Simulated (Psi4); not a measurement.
# CaF (SMILES [F][Ca]): UKT2/6-31G(d,p) (density fitting, Cartesian functions)

Aim: the vertical doublet–quartet gap of CaF at UKT2/6-31G** (density fitting, Cartesian functions), from 2 runs. 

The calculation is run with Psi4 1.11.

10 further runs of the same task are left out: 3 that didn't finish, 7 set aside as unsound or not needed.

**1. The structure to begin with**

CaF: 2 atoms, total charge 0, spin state doublet. As SMILES, `[F][Ca]`. The shape comes from GFN2-xTB, which is rough for such elements, and wasn't checked as a minimum.

Bond lengths: F1–Ca2 1.853 Å.

**2. A single-point energy at UKT2/6-31G(d,p) (density fitting, Cartesian functions)**

caf.xyz reads:

```xyz
2
CaF
F      0.000000     0.000000     0.000000
Ca     0.000000     0.000000     1.852950
```

calc.py reads:

```python
import psi4

psi4.set_memory(1600000000)
psi4.set_num_threads(1)
psi4.set_output_file('run.log', False)

with open('caf.xyz') as f:
    atoms = ''.join(f.readlines()[2:])
geom = psi4.geometry('0 2\n' + atoms + 'no_reorient\nno_com')

psi4.set_options({
    'basis': '6-31G**',
    'reference': 'uks',
    'scf_type': 'mem_df',
})

e_tot = psi4.energy("KT2", molecule=geom)
print(f'KT2 energy: {e_tot:.10f} Eh')
for k, v in sorted(psi4.core.scalar_variables().items()):
    print(f'{k:45s} {v:18.10f}')
```

The run is started by

```sh
$ python calc.py
```

run.log:

```text
[...]
  Running in c2v symmetry.
[...]
  Nuclear repulsion =   51.405541391079090
[...]
  Multiplicity = 2
[...]
  Nalpha       = 15
  Nbeta        = 14
[...]
    Number of basis functions: 38
[...]
   @DF-UKS iter   1:  -782.70972589083124   -3.57118e-01   2.94883e-02 ADIIS/DIIS
[...]
   @DF-UKS iter   9:  -782.87957578977375   -2.99815e-09   4.35998e-07 DIIS
[...]
   @S^2 Observed:                7.510235439E-01
[...]
    Orbital Energies [Eh]
    ---------------------
    Alpha Occupied:
       1A1  -145.420072     2A1   -24.588863     3A1   -15.317537
       1B1   -12.473397     1B2   -12.473397     4A1   -12.471370
       5A1    -1.733495     6A1    -1.066879     2B1    -1.037782
       2B2    -1.037782     7A1    -0.913848     3B1    -0.245403
       3B2    -0.245403     8A1    -0.244305     9A1    -0.137671
    Alpha Virtual:
       4B2    -0.046299     4B1    -0.046299    10A1    -0.011132
      11A1     0.038816     5B2     0.092066     5B1     0.092066
      12A1     0.106902     1A2     0.142359    13A1     0.142359
       6B2     0.202362     6B1     0.202362    14A1     0.314624
[...]
  @DF-UKS Final Energy:  -782.87957578977375
   => Energetics <=
    Nuclear Repulsion Energy =             51.4055413910790904
    One-Electron Energy =               -1171.1866202609492120
    Two-Electron Energy =                 389.1505583748452182
    DFT Exchange-Correlation Energy =     -52.2490552947489348
    Empirical Dispersion Energy =           0.0000000000000000
    VV10 Nonlocal Energy =                  0.0000000000000000
    Total Energy =                       -782.8795757897737531
[...]
 Multipole Moments:
 ------------------------------------------------------------------------------------
     Multipole            Electronic (a.u.)      Nuclear  (a.u.)        Total (a.u.)
 ------------------------------------------------------------------------------------
 L = 1.  Multiply by 2.5417464519 to convert [e a0] to [Debye]
 Dipole X            :          0.0000000            0.0000000            0.0000000
 Dipole Y            :          0.0000000            0.0000000            0.0000000
 Dipole Z            :        -69.0207645           70.0313605            1.0105960
 Magnitude           :                                                    1.0105960
[...]
```

The script printed:

```text
KT2 energy: -782.8795757898 Eh
CURRENT ENERGY                                   -782.8795757898
CURRENT REFERENCE ENERGY                         -782.8795757898
DD SOLVATION ENERGY                                 0.0000000000
DFT FUNCTIONAL TOTAL ENERGY                      -782.8795757898
DFT TOTAL ENERGY                                 -782.8795757898
DFT VV10 ENERGY                                     0.0000000000
DFT XC ENERGY                                     -52.2490552947
GRID ELECTRONS ALPHA                               14.9999724074
GRID ELECTRONS BETA                                13.9999719106
GRID ELECTRONS TOTAL                               28.9999443181
NUCLEAR REPULSION ENERGY                           51.4055413911
ONE-ELECTRON ENERGY                             -1171.1866202609
PCM POLARIZATION ENERGY                             0.0000000000
PE ENERGY                                           0.0000000000
SCF ITERATION ENERGY                             -782.8795757898
SCF ITERATIONS                                      9.0000000000
SCF TOTAL ENERGY                                 -782.8795757898
TWO-ELECTRON ENERGY                               389.1505583748
XC GRID RADIAL POINTS                              75.0000000000
XC GRID SPHERICAL POINTS                          302.0000000000
XC GRID TOTAL POINTS                            43454.0000000000
```

Run time: 2 s. Hardware: 1 thread of INTEL XEON PLATINUM 8581C at 2.30GHz (Emerald Rapids), shared host; peak memory 0.25 GiB.

**3. The quartet at the same level**

input.json reads:

```json
{
  "schema_name": "qcschema_input",
  "schema_version": 1,
  "molecule": {
    "schema_name": "qcschema_molecule",
    "schema_version": 2,
    "symbols": ["F", "Ca"],
    "geometry": [0.0, 0.0, 0.0, 0.0, 0.0, 3.50156802],
    "molecular_charge": 0,
    "molecular_multiplicity": 4,
    "fix_com": true,
    "fix_orientation": true
  },
  "driver": "energy",
  "model": {
    "method": "kt2",
    "basis": "6-31G**"
  },
  "keywords": {
    "reference": "uks",
    "scf_type": "mem_df"
  }
}
```

The run is started by

```sh
$ psi4 --qcschema input.json -n 1 --memory 1600MB
```

stdout:

```text
[...]
  Running in c2v symmetry.
[...]
  Nuclear repulsion =   51.405541452254866
[...]
  Multiplicity = 4
[...]
  Nalpha       = 16
  Nbeta        = 13
[...]
    Number of basis functions: 38
[...]
   @DF-UKS iter   1:  -782.58726150243137   -2.91563e-01   6.23609e-03 DIIS/ADIIS
[...]
   @DF-UKS iter   7:  -782.59561889948748   -1.74495e-08   5.57081e-07 DIIS
[...]
   @S^2 Observed:                3.751405590E+00
[...]
    Orbital Energies [Eh]
    ---------------------
    Alpha Occupied:
       1A1  -145.500846     2A1   -24.979756     3A1   -15.397333
       4A1   -12.554051     1B1   -12.552820     1B2   -12.551701
       5A1    -1.814218     6A1    -1.341222     2B1    -1.109562
       7A1    -1.108697     2B2    -1.104779     8A1    -0.650729
       3B1    -0.566069     3B2    -0.564819     9A1    -0.166506
       4B2    -0.079723
    Alpha Virtual:
       4B1    -0.075788    10A1    -0.062712    11A1     0.016383
       5B2     0.066583     5B1     0.070184    12A1     0.072761
       1A2     0.096311    13A1     0.097266     6B1     0.114142
[...]
  @DF-UKS Final Energy:  -782.59561889948748
   => Energetics <=
    Nuclear Repulsion Energy =             51.4055414522548659
    One-Electron Energy =               -1166.4650816848647992
    Two-Electron Energy =                 384.4891642204918867
    DFT Exchange-Correlation Energy =     -52.0252428873695081
    Empirical Dispersion Energy =           0.0000000000000000
    VV10 Nonlocal Energy =                  0.0000000000000000
    Total Energy =                       -782.5956188994874765
[...]
 Multipole Moments:
 ------------------------------------------------------------------------------------
     Multipole            Electronic (a.u.)      Nuclear  (a.u.)        Total (a.u.)
 ------------------------------------------------------------------------------------
 L = 1.  Multiply by 2.5417464519 to convert [e a0] to [Debye]
 Dipole X            :          0.0000000            0.0000000            0.0000000
 Dipole Y            :          0.0000000            0.0000000            0.0000000
 Dipole Z            :        -70.8354866           70.0313604           -0.8041262
 Magnitude           :                                                    0.8041262
[...]
```

The result, in JSON:

```text
{
 "driver": "energy",
 "model": {
  "method": "kt2",
  "basis": "6-31G**"
 },
 "success": true,
 "return_result": -782.5956188994875,
 "properties": {
  "calcinfo_nbasis": 38,
  "calcinfo_nmo": 38,
  "calcinfo_nalpha": 16,
  "calcinfo_nbeta": 13,
  "calcinfo_natom": 2,
  "nuclear_repulsion_energy": 51.405541452254866,
  "return_energy": -782.5956188994875,
  "scf_one_electron_energy": -1166.4650816848648,
  "scf_two_electron_energy": 384.4891642204919,
  "scf_xc_energy": -52.02524288736951,
  "scf_dipole_moment": [0.0, 0.0, -0.8041261893505833],
  "scf_total_energy": -782.5956188994875,
  "scf_iterations": 7
 }
}
```

Run time: 1.9 s. Hardware: 1 thread of INTEL XEON PLATINUM 8581C at 2.30GHz (Emerald Rapids), shared host; peak memory 0.25 GiB.

**4. What came out**

At UKT2/6-31G** (density fitting, Cartesian functions):

| quantity | value |
| --- | --- |
| doublet: total energy | -782.87958 Eh |
| doublet: dipole moment | 2.57 D |
| doublet: HOMO energy (highest over α and β) | -3.75 eV |
| doublet: LUMO energy (lowest over α and β) | -2.35 eV |
| doublet: ⟨S²⟩ | 0.751 |
| quartet: total energy | -782.59562 Eh |
| quartet: dipole moment | 2.04 D |
| quartet: HOMO energy (highest over α and β) | -2.17 eV |
| quartet: ⟨S²⟩ | 3.751 |
| vertical energy of the quartet above the doublet | 7.727 eV |

At this shape the quartet lies 7.73 eV (178 kcal/mol) above the doublet.
